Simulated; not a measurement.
# Pd2Rh: a trial structure relaxed

Aim: relax Pd2Rh from this start, MoSi2 (C11b) type (I4/mmm, No. 139), and see where it ends.

Program: an electronic-structure code. Level of theory: DFT PBE, scalar-relativistic, plane waves, PAW. These are calculated values, not measurements.

### Step 1. The system as given

It takes space group I4/mmm (No. 139, tetragonal). Conventional cell: a = 3.191 Å, b = 3.191 Å, c = 7.829 Å, α = 90.00°, β = 90.00°, γ = 90.00°. Around Pd (site symmetry 4mm) lie 5 Pd at 2.58 to 2.62 Å and 5 Rh at 2.60 to 2.62 Å. Rh (site symmetry 4/mmm) is surrounded by 10 Pd at 2.60 to 2.62 Å.

Structure file:

```cif
data_structure
_symmetry_space_group_name_H-M 'P 1'
_symmetry_Int_Tables_number 1
_cell_length_a 4.5181
_cell_length_b 4.5181
_cell_length_c 4.5181
_cell_angle_alpha 138.639
_cell_angle_beta 138.639
_cell_angle_gamma 59.926
_cell_volume 39.86
loop_
_atom_site_label
_atom_site_type_symbol
_atom_site_fract_x
_atom_site_fract_y
_atom_site_fract_z
_atom_site_occupancy
Pd1 Pd 0.66500 0.66500 0.00000 1
Pd2 Pd 0.33500 0.33500 0.00000 1
Rh1 Rh 0.00000 0.00000 0.00000 1
```

### Step 2. Quick check of gap, pressure and forces

File input.yaml:

```yaml
crystal:
  lattice:
    - [-1.5956183801, 1.5956183801, 3.9142513387]
    - [1.5956183801, -1.5956183801, 3.9142513387]
    - [1.5956183801, 1.5956183801, -3.9142513387]
  atoms:
    - { symbol: Pd, position: [0.665, 0.665, 0.0] }
    - { symbol: Pd, position: [0.335, 0.335, 0.0] }
    - { symbol: Rh, position: [0.0, 0.0, 0.0] }
basis:
  ecutwfc: 420
kpoints:
  mp_grid: { grid: [8, 8, 8] }
hamiltonian:
  xc: pbe
scf:
  occupations: { method: gaussian, width: 0.1 }
  lower_state_search: "off"
output:
  forces: true
  stress: true
  eigenvalues: true
```

The run is started by

```
> dft run input.yaml --threads 1 --pin off --max-ram 2560MiB --backend cpu --events-out ev --progress --plain --runs-dir out
```

Log:

```text
[... 32 lines left out ...]
SCF 1 converged in 6 iterations: F = -20347.595343 eV  dr2 = 3.39e-8
SCF converged after 6 iterations
Free energy (F): -20347.595343 eV
Harris-Foulkes:  -20347.595343 eV  (|F-HF|=1.37e-8)
Internal energy: -20347.576327 eV  (E = F + TS)
E sigma→0 (E₀):  -20347.585835 eV
Entropy (-TS):   -0.019017 eV (-6.339 meV/atom)
Fermi energy:    23.063545 eV
--- Per-component energies (eV) ---
  E_band       = -253.007558
  E_kinetic    = 1610.771691
  E_local      = -4757.217925  (includes V_loc(G=0)·N_el)
  E_nonlocal   = 789.255112
  E_hartree    = 1871.311829
  E_xc         = -563.269741
  E_vxc        = -707.335968  (∫ρ·V_xc dr)
  E_paw        = -11088.044460  (= ΣΔE_a)
  E_vpaw       = -931.098585  (= ΣTr[D̂ρ^β])
  E_aug_tail   = 0.001254  (compensation charges beyond the density's cutoff)
  E_ewald      = -8210.384086
  E_smearing   = -0.019017  (= −TS)
  E_closure    = 0.000000  (closes the sum)
  Σ components = -20347.595343   (vs F -20347.595343, Δ=0.00e0)
--- Forces (eV/Å), atoms counted from 1 ---
  atom   1  Pd    -0.00000000    -0.00000000     0.07315877
  atom   2  Pd     0.00000000    -0.00000000    -0.07315877
  atom   3  Rh    -0.00000000     0.00000000     0.00000000
  max |Σ_I F_I| component: 2.78e-17 eV/Å
--- Stress (GPa, compression-positive) ---
       30.502085       0.000000       0.000000
        0.000000      30.502085       0.000000
        0.000000      -0.000000      40.924758
  P = ⅓ Tr σ = 33.9763 GPa (339.763 kbar)
--- Band table (eV; the first three rows and the last of 59) ---
  k-point 0: bands = ["-61.7756", "-61.6831", "-55.3409", "-27.7496", "-27.5042", "-27.5042", "-27.4201", "-27.3082", "-27.3082", "-23.3623", "-23.1715", "-23.1715", "14.9258", "17.9085", "18.1208", "18.4530", "18.5441", "18.7410", "20.0807", "20.0807", "20.0809", "20.0809", "20.3102", "20.9723", "20.9723", "21.8668", "22.7466", "22.8604", "29.9051", "30.1537", "36.6289", "36.6289"]
  k-point 1: bands = ["-61.7696", "-61.6876", "-55.3402", "-27.7511", "-27.5215", "-27.5151", "-27.3791", "-27.3376", "-27.3095", "-23.3600", "-23.1834", "-23.1791", "15.4749", "18.0070", "18.1685", "18.4305", "18.4473", "18.6272", "19.6257", "19.6703", "20.0606", "20.2640", "20.4050", "20.8136", "21.0845", "22.5942", "22.8405", "23.3497", "30.3171", "30.5080", "34.2539", "34.4948"]
  k-point 2: bands = ["-61.7553", "-61.6985", "-55.3381", "-27.7425", "-27.5412", "-27.5179", "-27.4264", "-27.3235", "-27.3127", "-23.3581", "-23.2040", "-23.1972", "16.5278", "17.7796", "17.9449", "18.3415", "18.3952", "19.3192", "19.4729", "19.5180", "19.8835", "20.2552", "21.0702", "21.4008", "21.7493", "22.3224", "23.0348", "23.2659", "30.7000", "31.0856", "32.5493", "32.6277"]
  k-point 58: bands = ["-61.7535", "-61.7050", "-55.3419", "-27.6178", "-27.5378", "-27.5340", "-27.5340", "-27.2795", "-27.2795", "-23.3812", "-23.1685", "-23.1685", "16.5302", "16.5741", "17.4421", "17.5507", "19.1331", "19.1331", "19.4684", "19.6931", "19.6931", "19.8378", "20.7648", "21.5499", "22.5692", "23.3160", "23.3609", "23.3609", "23.8772", "30.5022", "30.5022", "37.4325"]
```

Wall time 3.6 s (1 thread of Arm Neoverse V1, shared host); peak memory 0.34 GiB.

The probe gives pressure 34.0 GPa, largest force 0.07 eV/Å, gap on this mesh none (metal). With stress or forces this large, a rough relaxation on a coarse mesh goes ahead of the careful one.

### Step 3. Coarse relaxation

input.yaml: that of step 2 with these lines changed.

```diff
@@ -22 +22,6 @@
   eigenvalues: true
+relax:
+  adjacent_minimum: "off"
+  f_tol: 0.04
+  max_steps: 70
+  cell: { stress_tol: 0.4 }
```

The run is started by

```
> dft run input.yaml --threads 1 --pin off --max-ram 2560MiB --backend cpu --events-out ev --progress --plain --runs-dir out
```

Log:

```text
Warning: RAYON_NUM_THREADS=1 ignored (pool sized by the plan → 1); use --threads N
basis.fft_grid_basis auto: the FFT boxes are laid along the combinations [[1, 0, 1], [0, 1, 1], [0, 0, 1]] of the cell's own vectors, 3.191, 3.191 and 4.518 Å long. The dense box has 24×24×32 points. Along the cell's own vectors, as sized, it would have 32×32×32, 1.78 times as many. Of the 16 symmetry operations that the crystal satisfies within crystal.symmetry.tolerance (time reversal apart; of a slab, those that keep its plane) the dense box along the cell's own vectors carries 16, and the one as laid loses 12 of those. basis.fft_grid_basis: typed keeps the cell's own vectors: state it where this run's energies or levels are differenced outside the engine with another run's, or held beside a run that keeps those vectors.
Engine: dft, aarch64-unknown-linux-gnu
Pseudopotentials: kind: paw
Pseudopotential: Pd, paw, valence charge 18, recommended cutoff 420 eV (normal), Pd.paw
Pseudopotential: Rh, paw, valence charge 17, recommended cutoff 420 eV (normal), Rh.paw
Functional definition: PBE
  parameter kappa = 0.804
  parameter beta = 0.06672455060314922
  exchange = pbe_x(kappa = kappa, mu = beta*pi^2/3)
  correlation = pbe_c(beta = beta)
Crystal: 3 atoms, lattice volume = 39.863 Å³
Basis set: ecut = 420 eV, 769 PW (Γ), FFT grids on a1+a3, a2+a3, a3, exchange–correlation on 48×48×64 points (8 copies of the dense FFT grid, shifted against one another)
Bands: 32, of which v1, the nominal top of the filled ones, is band 27 counted from 1 (26 counted from 0)
Symmetry: 16 space group operations
Space group: I4/mmm (ITA 139), of the structure as read, at distance tolerance 3.4e-5 Å
k-points: 59 of 512
Non-local potential: Pd, projectors of the file, l = 0: 2, l = 1: 2, l = 2: 2, l = 3: 1
Non-local potential: Rh, projectors of the file, l = 0: 3, l = 1: 2, l = 2: 2, l = 3: 1
PAW form: soft (Blöchl's): semilocal exchange-correlation on the pseudo side does not see the compensation charge
PAW one-centre angular grid: Pd, 590 points (default); XC on 64 Gauss nodes
PAW one-centre angular grid: Rh, 590 points (default); XC on 64 Gauss nodes
Initial density: superposition of atomic densities (neutral atoms: chi_scale 0, normalization atom), corrected by the library's trained network
Initial wavefunctions: pseudopotential atomic-orbital guess
Functional: x = pbe(κ = 0.804, μ = 0.2195149727645171), c = pbe(β = 0.06672455060314922)
SCF iter   1: F=—  HF=-20347.597496 eV  |F-HF|=—  |Δ(HF+E_count)|=         —  Δρ=7.85e-3  dr2=3.20e-2  ethr=1.77e-3  ⟨swp⟩=5.3  Hψ=7598  notcnv=0
preconditioner: auto → Kerker (q_TF=auto, 2.861 Å⁻¹)  [metal: Δε(μ)=0.019 eV  Ē_g=8.909 eV  σ=0.100 eV  W_gap=0.11  n_scr=14 (ndim 8)  ℏωp=31.7 eV  f_vac=0.000  D(μ)=3.77/eV (n_scr^D=36)]
SCF iter   2: F=—  HF=-20347.595863 eV  |F-HF|=—  |Δ(HF+E_count)|=   1.63e-3  Δρ=3.81e-3  dr2=7.76e-3  ethr=6.03e-5  ⟨swp⟩=1.0  Hψ=2360  notcnv=0
SCF iter   3: F=—  HF=-20347.595377 eV  |F-HF|=—  |Δ(HF+E_count)|=   4.86e-4  Δρ=5.84e-4  dr2=2.31e-4  ethr=1.47e-5  ⟨swp⟩=1.0  Hψ=1860  notcnv=0
SCF iter   4: F=—  HF=-20347.595346 eV  |F-HF|=—  |Δ(HF+E_count)|=   3.11e-5  Δρ=1.30e-4  dr2=6.08e-6  ethr=4.36e-7  ⟨swp⟩=1.5  Hψ=2012  notcnv=0
SCF iter   5: F=—  HF=-20347.595344 eV  |F-HF|=—  |Δ(HF+E_count)|=   2.47e-6  Δρ=4.30e-5  dr2=1.04e-6  ethr=1.15e-8  ⟨swp⟩=2.0  Hψ=3308  notcnv=0
SCF iter   6: F=-20347.595343 eV  HF=-20347.595343 eV  |F-HF|=1.37e-8  |Δ(HF+E_count)|=   1.21e-7  Δρ=1.04e-5  dr2=3.39e-8  ethr=1.89e-10  ⟨swp⟩=4.3  Hψ=7062  notcnv=0
SCF 1 converged in 6 iterations: F = -20347.595343 eV  dr2 = 3.39e-8
relax step   1: F+E_penalty+E_count = -20347.59534345 eV  Δ(F+E_penalty+E_count) = +0.000e0 eV  max|allowed force component| = 7.316e-2 eV/Å  Δτ_max = 0.0000 Å  P = +33.976 GPa  Ω = 39.863 Å³  (6 SCF iters, dr2 threshold 1.00e-7 eV, accepted)
Crystal: 3 atoms, lattice volume = 45.196 Å³
Basis set: ecut = 420 eV, 897 PW (Γ), FFT grids on a1+a3, a2+a3, a3, exchange–correlation on 48×48×64 points (8 copies of the dense FFT grid, shifted against one another)
Initial density: handed on by an earlier stage of this run
Initial wavefunctions: those handed on with the density
iter 1 solved again at ethr=9.52e-4 eV; its pass at ethr=3.10e-3 eV (dr2=5.05e-1 eV) is discarded
SCF iter   1: F=—  HF=-20348.156013 eV  |F-HF|=—  |Δ(HF+E_count)|=         —  Δρ=2.49e-2  dr2=5.06e-1  ethr=9.52e-4  ⟨swp⟩=1.0  Hψ=8547  notcnv=0
preconditioner: auto → Kerker (q_TF=auto, 2.802 Å⁻¹)  [metal: Δε(μ)=0.035 eV  Ē_g=7.848 eV  σ=0.100 eV  W_gap=0.19  n_scr=14 (ndim 8)  ℏωp=29.7 eV  f_vac=0.000  D(μ)=5.53/eV (n_scr^D=78)]
SCF iter   2: F=—  HF=-20348.118444 eV  |F-HF|=—  |Δ(HF+E_count)|=   3.76e-2  Δρ=1.25e-2  dr2=1.37e-1  ethr=9.52e-4  ⟨swp⟩=1.0  Hψ=1888  notcnv=0
SCF iter   3: F=—  HF=-20348.103690 eV  |F-HF|=—  |Δ(HF+E_count)|=   1.48e-2  Δρ=2.20e-3  dr2=3.91e-3  ethr=2.59e-4  ⟨swp⟩=1.0  Hψ=1888  notcnv=0
SCF iter   4: F=—  HF=-20348.103192 eV  |F-HF|=—  |Δ(HF+E_count)|=   4.99e-4  Δρ=5.28e-4  dr2=9.68e-5  ethr=7.38e-6  ⟨swp⟩=1.9  Hψ=2703  notcnv=0
SCF iter   5: F=—  HF=-20348.103182 eV  |F-HF|=—  |Δ(HF+E_count)|=   9.46e-6  Δρ=1.51e-4  dr2=1.08e-5  ethr=1.83e-7  ⟨swp⟩=2.8  Hψ=3446  notcnv=0
SCF iter   6: F=—  HF=-20348.103182 eV  |F-HF|=—  |Δ(HF+E_count)|=   6.12e-8  Δρ=3.92e-5  dr2=7.28e-7  ethr=2.04e-8  ⟨swp⟩=1.4  Hψ=2220  notcnv=0
SCF iter   7: F=-20348.103182 eV  HF=-20348.103182 eV  |F-HF|=7.42e-10  |Δ(HF+E_count)|=   2.00e-8  Δρ=9.88e-6  dr2=2.90e-8  ethr=5.66e-10  ⟨swp⟩=5.3  Hψ=7003  notcnv=0
SCF 2 converged in 7 iterations: F = -20348.103182 eV  dr2 = 2.90e-8
relax step   2: F+E_penalty+E_count = -20348.10318245 eV  Δ(F+E_penalty+E_count) = -5.078e-1 eV  max|allowed force component| = 4.883e-2 eV/Å  Δτ_max = 0.0020 Å  P = +0.257 GPa  Ω = 45.196 Å³  energy of the carried Pulay correction = -3.476e-3 eV  (7 SCF iters, dr2 threshold 3.00e-7 eV, accepted)
Crystal: 3 atoms, lattice volume = 45.207 Å³
iter 1 solved again at ethr=9.65e-7 eV; its pass at ethr=3.10e-3 eV (dr2=5.12e-4 eV) is discarded
SCF iter   1: F=—  HF=-20348.107521 eV  |F-HF|=—  |Δ(HF+E_count)|=         —  Δρ=1.78e-3  dr2=5.44e-4  ethr=9.65e-7  ⟨swp⟩=2.0  Hψ=8944  notcnv=0
preconditioner: auto → Kerker (q_TF=auto, 2.802 Å⁻¹)  [metal: Δε(μ)=0.013 eV  Ē_g=7.782 eV  σ=0.100 eV  W_gap=0.07  n_scr=14 (ndim 8)  ℏωp=29.7 eV  f_vac=0.000  D(μ)=4.87/eV (n_scr^D=76)]
SCF iter   2: F=—  HF=-20348.107428 eV  |F-HF|=—  |Δ(HF+E_count)|=   9.38e-5  Δρ=8.06e-4  dr2=1.24e-4  ethr=9.65e-7  ⟨swp⟩=1.0  Hψ=1888  notcnv=0
SCF iter   3: F=—  HF=-20348.107401 eV  |F-HF|=—  |Δ(HF+E_count)|=   2.69e-5  Δρ=1.43e-4  dr2=4.04e-6  ethr=2.35e-7  ⟨swp⟩=1.8  Hψ=2958  notcnv=0
iter 4 did not close the SCF: its close was put off for the readings that it lacked (scf_convergence_deferred on its scf_iter line)
SCF iter   4: F=-20348.107401 eV  HF=-20348.107401 eV  |F-HF|=6.40e-8  |Δ(HF+E_count)|=   3.77e-8  Δρ=2.55e-5  dr2=1.68e-7  ethr=7.62e-9  ⟨swp⟩=2.2  Hψ=2869  notcnv=0
iter 5 did not close the SCF: its close was put off for the readings that it lacked (scf_convergence_deferred on its scf_iter line)
SCF iter   5: F=-20348.107401 eV  HF=-20348.107401 eV  |F-HF|=2.31e-8  |Δ(HF+E_count)|=   9.95e-9  Δρ=7.76e-6  dr2=3.62e-8  ethr=3.17e-10  ⟨swp⟩=2.5  Hψ=3298  notcnv=0
SCF iter   6: F=-20348.107401 eV  HF=-20348.107401 eV  |F-HF|=7.31e-10  |Δ(HF+E_count)|=   2.71e-9  Δρ=3.14e-6  dr2=1.92e-9  ethr=6.83e-11  ⟨swp⟩=2.0  Hψ=5453  notcnv=0
SCF 3 converged in 6 iterations: F = -20348.107401 eV  dr2 = 1.92e-9
relax step   3: F+E_penalty+E_count = -20348.10740062 eV  Δ(F+E_penalty+E_count) = -4.218e-3 eV  max|allowed force component| = 4.388e-2 eV/Å  Δτ_max = 0.0011 Å  P = +0.067 GPa  Ω = 45.207 Å³  energy of the carried Pulay correction = -3.483e-3 eV  (6 SCF iters, dr2 threshold 3.00e-7 eV, accepted)
Crystal: 3 atoms, lattice volume = 45.211 Å³
Basis set: ecut = 420 eV, 881 PW (Γ), FFT grids on a1+a3, a2+a3, a3, exchange–correlation on 48×48×64 points (8 copies of the dense FFT grid, shifted against one another)
iter 1 solved again at ethr=2.23e-6 eV; its pass at ethr=3.10e-3 eV (dr2=1.18e-3 eV) is discarded
SCF iter   1: F=—  HF=-20348.109922 eV  |F-HF|=—  |Δ(HF+E_count)|=         —  Δρ=2.70e-3  dr2=1.24e-3  ethr=2.23e-6  ⟨swp⟩=2.0  Hψ=8503  notcnv=0
preconditioner: auto → Kerker (q_TF=auto, 2.802 Å⁻¹)  [metal: Δε(μ)=0.032 eV  Ē_g=7.758 eV  σ=0.100 eV  W_gap=0.18  n_scr=14 (ndim 8)  ℏωp=29.7 eV  f_vac=0.000  D(μ)=4.82/eV (n_scr^D=76)]
SCF iter   2: F=—  HF=-20348.109705 eV  |F-HF|=—  |Δ(HF+E_count)|=   2.17e-4  Δρ=1.22e-3  dr2=2.92e-4  ethr=2.23e-6  ⟨swp⟩=1.0  Hψ=1888  notcnv=0
SCF iter   3: F=—  HF=-20348.109637 eV  |F-HF|=—  |Δ(HF+E_count)|=   6.74e-5  Δρ=1.99e-4  dr2=9.00e-6  ethr=5.51e-7  ⟨swp⟩=2.2  Hψ=3188  notcnv=0
iter 4 did not close the SCF: its close was put off for the readings that it lacked (scf_convergence_deferred on its scf_iter line)
SCF iter   4: F=-20348.109637 eV  HF=-20348.109637 eV  |F-HF|=8.54e-8  |Δ(HF+E_count)|=   5.17e-7  Δρ=3.48e-5  dr2=2.68e-7  ethr=1.70e-8  ⟨swp⟩=2.4  Hψ=2626  notcnv=0
iter 5 did not close the SCF: its close was put off for the readings that it lacked (scf_convergence_deferred on its scf_iter line)
SCF iter   5: F=-20348.109637 eV  HF=-20348.109637 eV  |F-HF|=3.03e-8  |Δ(HF+E_count)|=   1.22e-8  Δρ=1.01e-5  dr2=5.10e-8  ethr=5.06e-10  ⟨swp⟩=2.4  Hψ=3064  notcnv=0
SCF iter   6: F=-20348.109637 eV  HF=-20348.109637 eV  |F-HF|=1.47e-9  |Δ(HF+E_count)|=   2.28e-9  Δρ=3.42e-6  dr2=3.15e-9  ethr=9.63e-11  ⟨swp⟩=2.0  Hψ=5463  notcnv=0
SCF 4 converged in 6 iterations: F = -20348.109637 eV  dr2 = 3.15e-9
relax step   4: F+E_penalty+E_count = -20348.10963673 eV  Δ(F+E_penalty+E_count) = -2.236e-3 eV  max|allowed force component| = 1.152e-3 eV/Å  Δτ_max = 0.0039 Å  P = -0.069 GPa  Ω = 45.211 Å³  energy of the carried Pulay correction = -3.486e-3 eV  (6 SCF iters, dr2 threshold 3.00e-7 eV, accepted)
Initial wavefunctions: pseudopotential atomic-orbital guess (no wavefunctions were taken with the density)
iter 1 solved again at ethr=5.45e-8 eV; its pass at ethr=3.10e-3 eV (dr2=2.89e-5 eV) is discarded
SCF iter   1: F=—  HF=-20348.111485 eV  |F-HF|=—  |Δ(HF+E_count)|=         —  Δρ=1.10e-3  dr2=1.40e-5  ethr=5.45e-8  ⟨swp⟩=2.8  Hψ=11545  notcnv=0
preconditioner: auto → Kerker (q_TF=auto, 2.802 Å⁻¹)  [metal: Δε(μ)=0.037 eV  Ē_g=7.757 eV  σ=0.100 eV  W_gap=0.20  n_scr=14 (ndim 8)  ℏωp=29.7 eV  f_vac=0.000  D(μ)=4.83/eV (n_scr^D=76)]
SCF iter   2: F=—  HF=-20348.112421 eV  |F-HF|=—  |Δ(HF+E_count)|=   9.36e-4  Δρ=5.59e-4  dr2=3.65e-6  ethr=2.64e-8  ⟨swp⟩=1.0  Hψ=1888  notcnv=0
SCF iter   3: F=—  HF=-20348.112747 eV  |F-HF|=—  |Δ(HF+E_count)|=   3.25e-4  Δρ=1.01e-5  dr2=1.10e-8  ethr=6.89e-9  ⟨swp⟩=1.0  Hψ=1890  notcnv=0
SCF iter   4: F=—  HF=-20348.112747 eV  |F-HF|=—  |Δ(HF+E_count)|=   1.82e-8  Δρ=2.76e-6  dr2=2.48e-9  ethr=2.07e-11  ⟨swp⟩=2.0  Hψ=3333  notcnv=0
iter 5 did not close the SCF: its close was put off for the readings that it lacked (scf_convergence_deferred on its scf_iter line)
SCF iter   5: F=-20348.112747 eV  HF=-20348.112747 eV  |F-HF|=1.06e-10  |Δ(HF+E_count)|=  2.55e-11  Δρ=7.03e-7  dr2=2.36e-10  ethr=4.68e-12  ⟨swp⟩=2.4  Hψ=3165  notcnv=0
SCF iter   6: F=-20348.112747 eV  HF=-20348.112747 eV  |F-HF|=3.64e-12  |Δ(HF+E_count)|=  1.46e-11  Δρ=1.40e-7  dr2=4.01e-12  ethr=1.00e-12  ⟨swp⟩=2.0  Hψ=5470  notcnv=0
SCF 5 converged in 6 iterations: F = -20348.112747 eV  dr2 = 4.01e-12
relax step   5: F+E_penalty+E_count = -20348.11274684 eV  Δ(F+E_penalty+E_count) = -3.110e-3 eV  max|allowed force component| = 7.625e-4 eV/Å  Δτ_max = 0.0000 Å  P = -0.013 GPa  Ω = 45.211 Å³  stress off target by 2.05e-1 GPa  SCF on the basis re-selected at this cell (its energy is not comparable with the rows above)  (6 SCF iters)
basis re-selected at this cell: Δ(F+E_penalty+E_count) = -3.110e-3 eV, ΔP = +0.056 GPa vs the last step (what re-selecting the basis moved, of the pressure what is left beyond the Pulay correction that the steps carried, after the strain that the cell walked since its last selection, with what the two solves' SCF thresholds leave and, on support functions, any second-order correction that the steps lacked; it is no measure of the basis error at this ecutwfc). This SCF's stress stands 2.05e-1 GPa from its target on what of the cell is left free (relax.cell.stress_tol is 4.00e-1 GPa) and its largest allowed force component is 7.62e-4 eV/Å (relax.f_tol is 4.00e-2 eV/Å): within both
SCF converged after 6 iterations
Free energy (F): -20348.112747 eV
Harris-Foulkes:  -20348.112747 eV  (|F-HF|=3.64e-12)
Internal energy: -20348.088591 eV  (E = F + TS)
E sigma→0 (E₀):  -20348.100669 eV
Entropy (-TS):   -0.024156 eV (-8.052 meV/atom)
Fermi energy:    19.542502 eV
--- Per-component energies (eV) ---
  E_band       = -413.256094
  E_kinetic    = 1599.001266
  E_local      = -5255.994432  (includes V_loc(G=0)·N_el)
  E_nonlocal   = 789.687596
  E_hartree    = 2042.517387
  E_xc         = -558.441116
  E_vxc        = -700.702444  (∫ρ·V_xc dr)
  E_paw        = -11087.517677  (= ΣΔE_a)
  E_vpaw       = -930.284194  (= ΣTr[D̂ρ^β])
  E_aug_tail   = 0.001371  (compensation charges beyond the density's cutoff)
  E_ewald      = -7877.342986
  E_smearing   = -0.024156  (= −TS)
  E_closure    = 0.000000  (closes the sum)
  Σ components = -20348.112747   (vs F -20348.112747, Δ=0.00e0)
--- Forces (eV/Å), atoms counted from 1 ---
  atom   1  Pd    -0.00000000    -0.00000000     0.00076246
  atom   2  Pd     0.00000000    -0.00000000    -0.00076246
  atom   3  Rh     0.00000000     0.00000000     0.00000000
  max |Σ_I F_I| component: 4.88e-19 eV/Å
--- Stress (GPa, compression-positive) ---
       -0.121635      -0.000000       0.000000
       -0.000000      -0.121635       0.000000
        0.000000       0.000000       0.205312
  P = ⅓ Tr σ = -0.0127 GPa (-0.127 kbar)
--- Band table (eV; the first three rows and the last of 59) ---
  k-point 0: bands = ["-64.8347", "-64.7848", "-58.5898", "-30.7106", "-30.5478", "-30.5478", "-30.5058", "-30.4231", "-30.4231", "-26.5499", "-26.4229", "-26.4229", "12.3736", "15.3497", "15.4687", "15.6897", "15.8460", "15.8682", "17.0227", "17.0227", "17.2031", "17.2031", "17.5257", "17.9214", "17.9214", "18.5151", "19.2287", "19.4092", "25.3453", "25.4706", "31.9464", "31.9464"]
  k-point 1: bands = ["-64.8313", "-64.7873", "-58.5893", "-30.7105", "-30.5629", "-30.5546", "-30.4772", "-30.4421", "-30.4240", "-26.5484", "-26.4301", "-26.4281", "12.8788", "15.4300", "15.5149", "15.6887", "15.7119", "15.9612", "16.7472", "16.7544", "16.9602", "17.4401", "17.4568", "17.5675", "18.0417", "19.1299", "19.3679", "19.7965", "25.7909", "25.8752", "29.7643", "29.9527"]
  k-point 2: bands = ["-64.8233", "-64.7934", "-58.5880", "-30.7033", "-30.5711", "-30.5658", "-30.4971", "-30.4406", "-30.4262", "-26.5466", "-26.4439", "-26.4406", "13.9251", "15.2008", "15.3614", "15.7120", "15.7203", "16.4916", "16.4920", "16.6368", "16.7631", "17.3614", "17.9653", "18.2998", "18.3676", "18.9700", "19.5040", "19.6828", "26.5008", "26.7670", "28.2699", "28.2748"]
  k-point 58: bands = ["-64.8243", "-64.7951", "-58.5901", "-30.6180", "-30.5936", "-30.5628", "-30.5628", "-30.4086", "-30.4086", "-26.5573", "-26.4219", "-26.4219", "14.1897", "14.2365", "14.6306", "14.6520", "16.3405", "16.3405", "16.6791", "16.8414", "16.8414", "16.9269", "17.5855", "18.2993", "19.0916", "19.7239", "19.7656", "19.7656", "20.1665", "26.8642", "26.8642", "32.4380"]
--- Relaxed structure (4 steps of the walk, 4 accepted, 1 SCFs on fresh bases) ---
  F+E_penalty+E_count = -20348.11274684 eV   max|allowed force component| = 7.625e-4 eV/Å   (the final SCF, on the basis selected at the relaxed cell)
  cell:  # Å, volume = 45.2107 Å³
    - [-1.6476146211206375, 1.6476146211206375, 4.163611907757966]
    - [1.6476146211206375, -1.6476146211206375, 4.163611907757966]
    - [1.6476146211206375, 1.6476146211206375, -4.163611907757966]
  atoms:
    - { symbol: Pd, position: [0.6641063368241708, 0.6641063368241708, 4.54504617280144e-35] }
    - { symbol: Pd, position: [0.33589366317582936, 0.33589366317582936, 2.2789097879438844e-35] }
    - { symbol: Rh, position: [-9.232946300322667e-21, -9.232946300322688e-21, -1.0687082154857066e-35] }
```

It took 23 s on 1 thread of Arm Neoverse V1, shared host; peak memory 0.36 GiB.

The steps of the relaxation:

```
step  energy from step 1 (eV/cell)  largest force component (eV/Å)  pressure (GPa)  volume (Å³)
   1                        0.0000                          0.0732           33.98        39.86
   2                       -0.5078                          0.0488            0.26        45.20
   3                       -0.5121                          0.0439            0.07        45.21
   4                       -0.5143                          0.0012           -0.07        45.21
   5                       -0.5174                          0.0008           -0.01        45.21
```

Step 1 is the start. Step 5 repeats the geometry before it on a plane-wave basis chosen anew for that cell, so its energy need not be comparable with the rows above.

Lengths and angles in the start's conventional setting:

|  | before | after | change |
| --- | --- | --- | --- |
| a (Å) | 3.191 | 3.295 | +3.3 % |
| b (Å) | 3.191 | 3.295 | +3.3 % |
| c (Å) | 7.829 | 8.327 | +6.4 % |
| volume (Å³/atom) | 13.29 | 15.07 | +13.4 % |
| shortest distance (Å) | 2.583 | 2.701 | +4.6 % |
| space group (0.01 Å) | I4/mmm | I4/mmm | same |

Forces and stress were held to the start's 16 operations: a distortion of lower symmetry was not tested.

(Part 1 of 2 ends here.)
